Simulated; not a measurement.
# Cd4Se3S: a trial structure relaxed, part 3 of 3

Aim: relax a trial structure of Cd4Se3S and see where it ends.

DFT PBE, scalar-relativistic, plane waves, PAW. The steps go on from the part before.

### Step 4. Full relaxation

The end of the coarse run is made exact in the group found at a tolerance of 0.06 Å and reduced to its primitive cell.

The input, input.yaml:

```yaml
crystal:
  lattice:
    - [-3.0696555048, 3.0696555048, 6.1368681261]
    - [3.0696555048, -3.0696555048, 6.1368681261]
    - [3.0696555048, 3.0696555048, -6.1368681261]
  atoms:
    - { symbol: Cd, position: [0.1206219332, 0.1206219332, 0.4850850272] }
    - { symbol: Cd, position: [0.8793780668, 0.3644630941, 0.0] }
    - { symbol: Cd, position: [0.6355369059, 0.6355369059, 0.5149149728] }
    - { symbol: Cd, position: [0.3644630941, 0.8793780668, 0.0] }
    - { symbol: Se, position: [0.5, 0.5, 0.0] }
    - { symbol: Se, position: [0.25, 0.75, 0.5] }
    - { symbol: Se, position: [0.75, 0.25, 0.5] }
    - { symbol: S, position: [0.0, 0.0, 0.0] }
basis:
  ecutwfc: 420
kpoints:
  mp_grid: { grid: [8, 8, 8] }
hamiltonian:
  xc: pbe
scf:
  occupations: { method: gaussian, width: 0.02 }
output:
  forces: true
  stress: true
  eigenvalues: true
relax:
  adjacent_minimum: "off"
  f_tol: 0.01
  max_steps: 80
  cell: { stress_tol: 0.05 }
```

Run with:

```sh
$ dft run input.yaml --threads 1 --pin off --max-ram 2560MiB --backend cpu --events-out ev --progress --plain --runs-dir out
```

Standard output:

```text
Warning: RAYON_NUM_THREADS=1 ignored (pool sized by the plan → 1); use --threads N
Engine: dft, x86_64-unknown-linux-gnu
Pseudopotentials: kind: paw
Pseudopotential: Cd, paw, valence charge 20, recommended cutoff 420 eV (normal), Cd.paw
Pseudopotential: Se, paw, valence charge 16, recommended cutoff 420 eV (normal), Se.paw
Pseudopotential: S, paw, valence charge 6, recommended cutoff 420 eV (normal), S.paw
Functional definition: PBE
  parameter kappa = 0.804
  parameter beta = 0.06672455060314922
  exchange = pbe_x(kappa = kappa, mu = beta*pi^2/3)
  correlation = pbe_c(beta = beta)
Crystal: 8 atoms, lattice volume = 231.306 Å³
Basis set: ecut = 420 eV, 4525 PW (Γ), exchange–correlation on 108×108×108 points (8 copies of the dense FFT grid, shifted against one another)
Bands: 81, of which v1, the nominal top of the filled ones, is band 67 counted from 1 (66 counted from 0)
Symmetry: 8 space group operations
Space group: I-42m (ITA 121), of the structure as read, at distance tolerance 6.1e-5 Å
k-points: 59 of 512 (time reversal used)
Non-local potential: Cd, projectors of the file, l = 0: 3, l = 1: 2, l = 2: 2, l = 3: 1
Non-local potential: Se, projectors of the file, l = 0: 2, l = 1: 2, l = 2: 3, l = 3: 1
Non-local potential: S, projectors of the file, l = 0: 2, l = 1: 2, l = 2: 2
PAW form: soft (Blöchl's): semilocal exchange-correlation on the pseudo side does not see the compensation charge
PAW one-centre angular grid: Cd, 590 points (default); XC on 64 Gauss nodes
PAW one-centre angular grid: Se, 590 points (default); XC on 64 Gauss nodes
PAW one-centre angular grid: S, 110 points (default); XC on 64 Gauss nodes
Initial density: superposition of atomic densities (neutral atoms: chi_scale 0, normalization atom), corrected by the library's trained network
Initial wavefunctions: pseudopotential atomic-orbital guess
Functional: x = pbe(κ = 0.804, μ = 0.2195149727645171), c = pbe(β = 0.06672455060314922)
SCF iter   1: F=—  HF=-50332.192912 eV  |F-HF|=—  |Δ(HF+E_count)|=         —  Δρ=1.01e-3  dr2=4.96e-3  ethr=1.77e-3  ⟨swp⟩=6.0  Hψ=16953  notcnv=0  defer=16
preconditioner: auto → Resta (q_TF=auto, 2.491 Å⁻¹)  ε∞=4.2  [insulator: Δε(μ)=0.585 eV  Ē_g=11.610 eV  σ=0.020 eV  W_gap=1.00  n_scr=60 (ndim 8)  ℏωp=20.7 eV  f_vac=0.204  D(μ)=0.00/eV (n_scr^D=0)  ε∞_Penn≈4.2]
SCF iter   2: F=—  HF=-50332.194442 eV  |F-HF|=—  |Δ(HF+E_count)|=   1.53e-3  Δρ=5.15e-4  dr2=1.17e-3  ethr=3.70e-6  ⟨swp⟩=2.0  Hψ=7965  notcnv=0  defer=475
SCF iter   3: F=—  HF=-50332.194517 eV  |F-HF|=—  |Δ(HF+E_count)|=   7.50e-5  Δρ=1.93e-4  dr2=9.51e-5  ethr=8.76e-7  ⟨swp⟩=2.0  Hψ=7433  notcnv=0  defer=475
SCF iter   4: F=—  HF=-50332.194551 eV  |F-HF|=—  |Δ(HF+E_count)|=   3.44e-5  Δρ=9.67e-5  dr2=2.71e-5  ethr=7.10e-8  ⟨swp⟩=2.0  Hψ=7305  notcnv=0  defer=475
SCF iter   5: F=—  HF=-50332.194604 eV  |F-HF|=—  |Δ(HF+E_count)|=   5.25e-5  Δρ=3.36e-5  dr2=3.44e-6  ethr=2.03e-8  ⟨swp⟩=2.0  Hψ=6426  notcnv=0  defer=475
SCF iter   6: F=—  HF=-50332.194607 eV  |F-HF|=—  |Δ(HF+E_count)|=   2.76e-6  Δρ=1.21e-5  dr2=2.72e-7  ethr=2.56e-9  ⟨swp⟩=2.0  Hψ=6426  notcnv=0  defer=475
SCF iter   7: F=-50332.194607 eV  HF=-50332.194607 eV  |F-HF|=1.64e-8  |Δ(HF+E_count)|=   4.92e-7  Δρ=5.58e-6  dr2=6.93e-8  ethr=7.46e-11  ⟨swp⟩=8.8  Hψ=22143  notcnv=0
SCF 1 converged in 7 iterations: F = -50332.194607 eV  dr2 = 6.93e-8
relax step   1: F+E_penalty+E_count = -50332.19460699 eV  Δ(F+E_penalty+E_count) = +0.000e0 eV  max|allowed force component| = 8.944e-3 eV/Å  Δτ_max = 0.0000 Å  P = -0.250 GPa  Ω = 231.306 Å³  (7 SCF iters, dr2 threshold 1.00e-7 eV, accepted)
Crystal: 8 atoms, lattice volume = 229.474 Å³
Basis set: ecut = 420 eV, 4493 PW (Γ), exchange–correlation on 108×108×108 points (8 copies of the dense FFT grid, shifted against one another)
Initial density: handed on by an earlier stage of this run
Initial wavefunctions: those handed on with the density
iter 1 solved again at ethr=6.42e-7 eV; its pass at ethr=3.10e-3 eV (dr2=8.60e-4 eV) is discarded
SCF iter   1: F=—  HF=-50332.195838 eV  |F-HF|=—  |Δ(HF+E_count)|=         —  Δρ=3.44e-4  dr2=3.47e-4  ethr=6.42e-7  ⟨swp⟩=2.0  Hψ=19745  notcnv=0
preconditioner: auto → Resta (q_TF=auto, 2.494 Å⁻¹)  ε∞=4.2  [insulator: Δε(μ)=0.616 eV  Ē_g=11.637 eV  σ=0.020 eV  W_gap=1.00  n_scr=60 (ndim 8)  ℏωp=20.8 eV  f_vac=0.198  D(μ)=0.00/eV (n_scr^D=0)  ε∞_Penn≈4.2]
SCF iter   2: F=—  HF=-50332.195750 eV  |F-HF|=—  |Δ(HF+E_count)|=   8.80e-5  Δρ=1.71e-4  dr2=6.41e-5  ethr=2.59e-7  ⟨swp⟩=2.0  Hψ=5284  notcnv=0
SCF iter   3: F=—  HF=-50332.195702 eV  |F-HF|=—  |Δ(HF+E_count)|=   4.85e-5  Δρ=5.31e-5  dr2=1.01e-5  ethr=4.78e-8  ⟨swp⟩=2.9  Hψ=8030  notcnv=0
SCF iter   4: F=—  HF=-50332.195703 eV  |F-HF|=—  |Δ(HF+E_count)|=   1.57e-6  Δρ=1.68e-5  dr2=1.48e-6  ethr=7.55e-9  ⟨swp⟩=2.0  Hψ=7779  notcnv=0
SCF iter   5: F=-50332.195704 eV  HF=-50332.195704 eV  |F-HF|=2.90e-7  |Δ(HF+E_count)|=   8.12e-7  Δρ=7.79e-6  dr2=1.52e-7  ethr=1.19e-10  ⟨swp⟩=2.1  Hψ=16759  notcnv=0
SCF 2 converged in 5 iterations: F = -50332.195704 eV  dr2 = 1.52e-7
relax step   2: F+E_penalty+E_count = -50332.19570425 eV  Δ(F+E_penalty+E_count) = -1.097e-3 eV  max|allowed force component| = 1.279e-2 eV/Å  Δτ_max = 0.0033 Å  P = +0.121 GPa  Ω = 229.474 Å³  energy of the carried Pulay correction = +3.841e-4 eV  (5 SCF iters, dr2 threshold 1.60e-7 eV, accepted)
Crystal: 8 atoms, lattice volume = 230.062 Å³
iter 1 solved again at ethr=8.55e-8 eV; its pass at ethr=3.10e-3 eV (dr2=1.15e-4 eV) is discarded
SCF iter   1: F=—  HF=-50332.195895 eV  |F-HF|=—  |Δ(HF+E_count)|=         —  Δρ=1.84e-4  dr2=6.94e-5  ethr=8.55e-8  ⟨swp⟩=3.0  Hψ=18684  notcnv=0
preconditioner: auto → Resta (q_TF=auto, 2.493 Å⁻¹)  ε∞=4.2  [insulator: Δε(μ)=0.613 eV  Ē_g=11.623 eV  σ=0.020 eV  W_gap=1.00  n_scr=60 (ndim 8)  ℏωp=20.8 eV  f_vac=0.200  D(μ)=0.00/eV (n_scr^D=0)  ε∞_Penn≈4.2]
SCF iter   2: F=—  HF=-50332.195896 eV  |F-HF|=—  |Δ(HF+E_count)|=   1.95e-6  Δρ=8.79e-5  dr2=1.19e-5  ethr=5.18e-8  ⟨swp⟩=2.8  Hψ=6903  notcnv=0
SCF iter   3: F=—  HF=-50332.195869 eV  |F-HF|=—  |Δ(HF+E_count)|=   2.73e-5  Δρ=2.35e-5  dr2=1.56e-6  ethr=8.91e-9  ⟨swp⟩=2.2  Hψ=6718  notcnv=0
SCF iter   4: F=—  HF=-50332.195869 eV  |F-HF|=—  |Δ(HF+E_count)|=   4.43e-8  Δρ=7.44e-6  dr2=2.42e-7  ethr=1.16e-9  ⟨swp⟩=2.0  Hψ=7767  notcnv=0
SCF iter   5: F=-50332.195869 eV  HF=-50332.195869 eV  |F-HF|=3.17e-8  |Δ(HF+E_count)|=   2.48e-8  Δρ=3.12e-6  dr2=2.55e-8  ethr=2.75e-11  ⟨swp⟩=2.0  Hψ=16798  notcnv=0
SCF 3 converged in 5 iterations: F = -50332.195869 eV  dr2 = 2.55e-8
relax step   3: F+E_penalty+E_count = -50332.19586926 eV  Δ(F+E_penalty+E_count) = -1.650e-4 eV  max|allowed force component| = 8.590e-4 eV/Å  Δτ_max = 0.0022 Å  P = -0.001 GPa  Ω = 230.062 Å³  energy of the carried Pulay correction = +2.602e-4 eV  (5 SCF iters, dr2 threshold 3.69e-8 eV, accepted)
Initial wavefunctions: pseudopotential atomic-orbital guess (no wavefunctions were taken with the density)
iter 1 solved again at ethr=6.70e-8 eV; its pass at ethr=3.10e-3 eV (dr2=8.98e-5 eV) is discarded
SCF iter   1: F=—  HF=-50332.195623 eV  |F-HF|=—  |Δ(HF+E_count)|=         —  Δρ=1.10e-5  dr2=7.07e-8  ethr=6.70e-8  ⟨swp⟩=3.1  Hψ=29536  notcnv=0
preconditioner: auto → Resta (q_TF=auto, 2.493 Å⁻¹)  ε∞=4.2  [insulator: Δε(μ)=0.612 eV  Ē_g=11.624 eV  σ=0.020 eV  W_gap=1.00  n_scr=60 (ndim 8)  ℏωp=20.8 eV  f_vac=0.200  D(μ)=0.00/eV (n_scr^D=0)  ε∞_Penn≈4.2]
SCF iter   2: F=—  HF=-50332.195603 eV  |F-HF|=—  |Δ(HF+E_count)|=   1.99e-5  Δρ=5.27e-6  dr2=2.69e-8  ethr=5.28e-11  ⟨swp⟩=2.0  Hψ=8675  notcnv=0
SCF iter   3: F=—  HF=-50332.195603 eV  |F-HF|=—  |Δ(HF+E_count)|=   2.49e-8  Δρ=1.72e-6  dr2=6.03e-9  ethr=2.01e-11  ⟨swp⟩=2.0  Hψ=5440  notcnv=0
SCF iter   4: F=—  HF=-50332.195603 eV  |F-HF|=—  |Δ(HF+E_count)|=   8.11e-9  Δρ=4.80e-7  dr2=9.57e-10  ethr=4.50e-12  ⟨swp⟩=2.0  Hψ=6903  notcnv=0
SCF iter   5: F=—  HF=-50332.195603 eV  |F-HF|=—  |Δ(HF+E_count)|=   1.62e-9  Δρ=2.39e-7  dr2=2.06e-10  ethr=1.00e-12  ⟨swp⟩=2.0  Hψ=6951  notcnv=0
SCF iter   6: F=-50332.195603 eV  HF=-50332.195603 eV  |F-HF|=7.28e-12  |Δ(HF+E_count)|=  9.46e-11  Δρ=4.40e-8  dr2=5.20e-12  ethr=1.00e-12  ⟨swp⟩=4.0  Hψ=15790  notcnv=0
SCF 4 converged in 6 iterations: F = -50332.195603 eV  dr2 = 5.20e-12
relax step   4: F+E_penalty+E_count = -50332.19560302 eV  Δ(F+E_penalty+E_count) = +2.662e-4 eV  max|allowed force component| = 8.690e-4 eV/Å  Δτ_max = 0.0000 Å  P = -0.000 GPa  Ω = 230.062 Å³  stress off target by 1.15e-3 GPa  SCF on the basis re-selected at this cell (its energy is not comparable with the rows above)  (6 SCF iters)
basis re-selected at this cell: Δ(F+E_penalty+E_count) = +2.662e-4 eV, ΔP = +0.000 GPa vs the last step (what re-selecting the basis moved, of the pressure what is left beyond the Pulay correction that the steps carried, after the strain that the cell walked since its last selection, with what the two solves' SCF thresholds leave and, on support functions, any second-order correction that the steps lacked; it is no measure of the basis error at this ecutwfc). This SCF's stress stands 1.15e-3 GPa from its target on what of the cell is left free (relax.cell.stress_tol is 5.00e-2 GPa) and its largest allowed force component is 8.69e-4 eV/Å (relax.f_tol is 1.00e-2 eV/Å): within both
SCF converged after 6 iterations
Free energy (F): -50332.195603 eV
Harris-Foulkes:  -50332.195603 eV  (|F-HF|=7.28e-12)
Internal energy: -50332.195603 eV  (E = F + TS)
E sigma→0 (E₀):  -50332.195603 eV
Fermi energy:    6.931567 eV
--- Per-component energies (eV) ---
  E_band       = -3258.775663
  E_kinetic    = 2479.109522
  E_local      = -23743.438904  (includes V_loc(G=0)·N_el)
  E_nonlocal   = -1624.300451
  E_hartree    = 11203.172126
  E_xc         = -1114.940184
  E_vxc        = -1266.034400  (∫ρ·V_xc dr)
  E_paw        = -22668.536703  (= ΣΔE_a)
  E_vpaw       = -1510.454011  (= ΣTr[D̂ρ^β])
  E_aug_tail   = -0.001756  (compensation charges beyond the density's cutoff)
  E_ewald      = -14863.259254
  E_smearing   = -0.000000  (= −TS)
  E_closure    = -0.000000  (closes the sum)
  Σ components = -50332.195603   (vs F -50332.195603, Δ=0.00e0)
--- Forces (eV/Å), atoms counted from 1 ---
  atom   1  Cd    -0.00003506    -0.00003506    -0.00086900
  atom   2  Cd    -0.00003506     0.00003506     0.00086900
  atom   3  Cd     0.00003506     0.00003506    -0.00086900
  atom   4  Cd     0.00003506    -0.00003506     0.00086900
  atom   5  Se    -0.00000000     0.00000000     0.00000000
  atom   6  Se    -0.00000000     0.00000000     0.00000000
  atom   7  Se    -0.00000000    -0.00000000     0.00000000
  atom   8  S     -0.00000000    -0.00000000     0.00000000
  max |Σ_I F_I| component: 2.08e-17 eV/Å
--- Stress (GPa, compression-positive) ---
        0.000138       0.000000       0.000000
        0.000000       0.000138       0.000000
       -0.000000       0.000000      -0.001147
  P = ⅓ Tr σ = -0.0003 GPa (-0.003 kbar)
--- Band table (eV; the first three rows and the last of 59) ---
  k-point 0: bands = ["-94.8412", "-94.8412", "-94.8412", "-94.8412", "-55.9157", "-55.9157", "-55.9156", "-55.9156", "-55.9144", "-55.9143", "-55.9143", "-55.9143", "-55.9015", "-55.9013", "-55.9013", "-55.9013", "-39.8561", "-39.8561", "-39.8561", "-39.8561", "-39.8560", "-39.8549", "-39.8549", "-39.8530", "-39.8508", "-39.8507", "-39.8480", "-39.8480", "-39.8456", "-39.8456", "-39.8397", "-5.6295", "-5.1936", "-5.1789", "-5.1675", "-1.0980", "-1.0980", "-1.0980", "-0.9348", "-0.9273", "-0.9221", "-0.9221", "-0.8959", "-0.8552", "-0.8552", "-0.7850", "-0.7850", "-0.7554", "-0.7553", "-0.7479", "-0.7479", "-0.7000", "-0.4294", "-0.3179", "-0.2878", "2.7993", "2.8983", "2.8983", "4.5516", "4.5516", "4.5667", "4.6577", "4.9600", "4.9600", "6.6225", "6.6225", "6.6255", "7.2377", "9.9476", "10.4455", "11.5068", "11.5068", "11.8427", "11.9091", "12.7012", "12.7012", "12.7193", "13.1396", "13.2018", "14.3366", "14.3366"]
  k-point 1: bands = ["-94.8412", "-94.8412", "-94.8412", "-94.8412", "-55.9157", "-55.9157", "-55.9156", "-55.9156", "-55.9144", "-55.9143", "-55.9143", "-55.9143", "-55.9015", "-55.9013", "-55.9013", "-55.9013", "-39.8561", "-39.8561", "-39.8561", "-39.8561", "-39.8560", "-39.8549", "-39.8549", "-39.8530", "-39.8508", "-39.8507", "-39.8480", "-39.8480", "-39.8456", "-39.8456", "-39.8397", "-5.5959", "-5.2096", "-5.1838", "-5.1788", "-1.0892", "-1.0833", "-1.0702", "-0.9507", "-0.9439", "-0.9282", "-0.9264", "-0.9055", "-0.8650", "-0.8481", "-0.7849", "-0.7848", "-0.7584", "-0.7534", "-0.7452", "-0.7444", "-0.7076", "-0.4002", "-0.3488", "-0.3113", "2.8146", "2.8700", "2.9129", "4.3666", "4.4787", "4.6735", "4.9449", "5.0453", "5.1328", "5.7846", "6.4656", "6.5859", "8.0186", "10.1905", "10.7681", "11.1801", "11.2154", "11.9448", "11.9919", "12.4675", "12.7934", "12.9268", "13.0782", "13.1866", "14.8852", "14.8984"]
  k-point 2: bands = ["-94.8412", "-94.8412", "-94.8412", "-94.8412", "-55.9157", "-55.9157", "-55.9156", "-55.9156", "-55.9144", "-55.9143", "-55.9143", "-55.9143", "-55.9014", "-55.9013", "-55.9013", "-55.9013", "-39.8561", "-39.8561", "-39.8561", "-39.8561", "-39.8560", "-39.8549", "-39.8549", "-39.8530", "-39.8508", "-39.8507", "-39.8480", "-39.8480", "-39.8456", "-39.8456", "-39.8397", "-5.5072", "-5.2479", "-5.2203", "-5.1883", "-1.0647", "-1.0490", "-0.9926", "-0.9776", "-0.9643", "-0.9549", "-0.9528", "-0.9380", "-0.8927", "-0.8144", "-0.7723", "-0.7707", "-0.7644", "-0.7453", "-0.7394", "-0.7379", "-0.7256", "-0.4147", "-0.3974", "-0.3275", "2.7219", "2.7784", "2.8884", "4.2877", "4.7029", "4.7904", "4.8936", "5.2000", "5.4733", "5.5561", "6.0317", "6.4687", "8.9268", "10.3820", "10.4464", "10.5161", "11.7048", "12.1629", "12.1780", "12.2521", "13.0446", "13.2091", "13.3656", "13.4804", "14.5675", "14.5766"]
  k-point 58: bands = ["-94.8412", "-94.8412", "-94.8412", "-94.8412", "-55.9158", "-55.9156", "-55.9156", "-55.9156", "-55.9144", "-55.9143", "-55.9143", "-55.9143", "-55.9015", "-55.9013", "-55.9012", "-55.9012", "-39.8561", "-39.8561", "-39.8561", "-39.8561", "-39.8560", "-39.8549", "-39.8549", "-39.8530", "-39.8508", "-39.8507", "-39.8480", "-39.8480", "-39.8456", "-39.8456", "-39.8397", "-5.4196", "-5.3870", "-5.1927", "-5.1672", "-0.9994", "-0.9994", "-0.9732", "-0.9732", "-0.9577", "-0.9325", "-0.9140", "-0.9140", "-0.8634", "-0.8542", "-0.8542", "-0.8414", "-0.7729", "-0.7469", "-0.7323", "-0.7230", "-0.6996", "-0.6996", "-0.4423", "-0.3976", "2.8022", "2.8022", "4.1695", "4.1943", "4.9020", "4.9020", "4.9063", "5.0137", "5.5963", "5.5963", "5.8145", "5.8145", "9.8229", "9.8526", "9.8540", "10.0354", "10.4582", "10.4582", "10.9772", "11.0551", "14.1728", "14.1728", "14.2994", "14.2994", "14.5696", "14.6065"]
--- Relaxed structure (3 steps of the walk, 3 accepted, 1 SCFs on fresh bases) ---
  F+E_penalty+E_count = -50332.19560302 eV   max|allowed force component| = 8.690e-4 eV/Å   (the final SCF, on the basis selected at the relaxed cell)
  cell:  # Å, volume = 230.0618 Å³
    - [-3.0642917533606906, 3.0642917533606906, 6.125255662971234]
    - [3.0642917533606906, -3.0642917533606906, 6.125255662971234]
    - [3.0642917533606906, 3.0642917533606906, -6.125255662971234]
  atoms:
    - { symbol: Cd, position: [0.12061269022091028, 0.12061269022091028, 0.48522130807805725] }
    - { symbol: Cd, position: [0.8793873097790895, 0.36460861785714693, 0.0] }
    - { symbol: Cd, position: [0.635391382142853, 0.635391382142853, 0.5147786919219426] }
    - { symbol: Cd, position: [0.36460861785714693, 0.8793873097790895, 0.0] }
    - { symbol: Se, position: [0.4999999999999999, 0.4999999999999999, 9.674053495130878e-20] }
    - { symbol: Se, position: [0.24999999999999994, 0.7499999999999999, 0.49999999999999994] }
    - { symbol: Se, position: [0.7499999999999999, 0.24999999999999994, 0.49999999999999994] }
    - { symbol: S, position: [6.626892734485389e-21, 1.1041892116297877e-20, -4.414999381812771e-21] }
```

Wall time 8.4 min (1 thread of AMD EPYC 7R43 (Zen 3), shared host); peak memory 1.1 GiB.

The steps of the relaxation:

```
step  energy from step 1 (eV/cell)  largest force component (eV/Å)  pressure (GPa)  volume (Å³)
   1                        0.0000                          0.0089           -0.25       231.31
   2                       -0.0011                          0.0128            0.12       229.47
   3                       -0.0013                          0.0009            0.00       230.06
   4                       -0.0010                          0.0009            0.00       230.06
```

Step 1 is the start. Step 4 repeats the geometry before it on a plane-wave basis chosen anew for that cell, so its energy need not be comparable with the rows above.

Lengths and angles in the start's conventional setting:

|  | before | after | change |
| --- | --- | --- | --- |
| a (Å) | 6.139 | 6.129 | -0.2 % |
| b (Å) | 6.139 | 6.129 | -0.2 % |
| c (Å) | 12.274 | 12.251 | -0.2 % |
| volume (Å³/atom) | 28.91 | 28.76 | -0.5 % |
| shortest distance (Å) | 2.583 | 2.580 | -0.1 % |
| space group (0.01 Å) | I-42m | I-42m | same |

Forces and stress were held to the start's 8 operations: a distortion of lower symmetry was not tested.

### Step 5. Summary of results

The summary covers parts 1 to 3. Changes of volume or cell count from the first structure of part 1.

| quantity | value |
| --- | --- |
| symmetry at the end (tolerance 0.02 Å) | space group I-42m (No. 121) |
| conventional cell | a = 6.129 Å, b = 6.129 Å, c = 12.251 Å, α = 90.00°, β = 90.00°, γ = 90.00° |
| volume | 28.76 Å³/atom |
| energy over the elements | -0.64 eV/atom |
| gap on the mesh | 0.61 eV |

**Reading.** The space group I-42m (No. 121) is kept, and the volume per atom grows by 12.6 % from the first guess. It lies below the elements, which doesn't yet make it stable: competing phases were not computed in this session. No finished test with a distortion of lower symmetry is shown, so the end may be a saddle point.
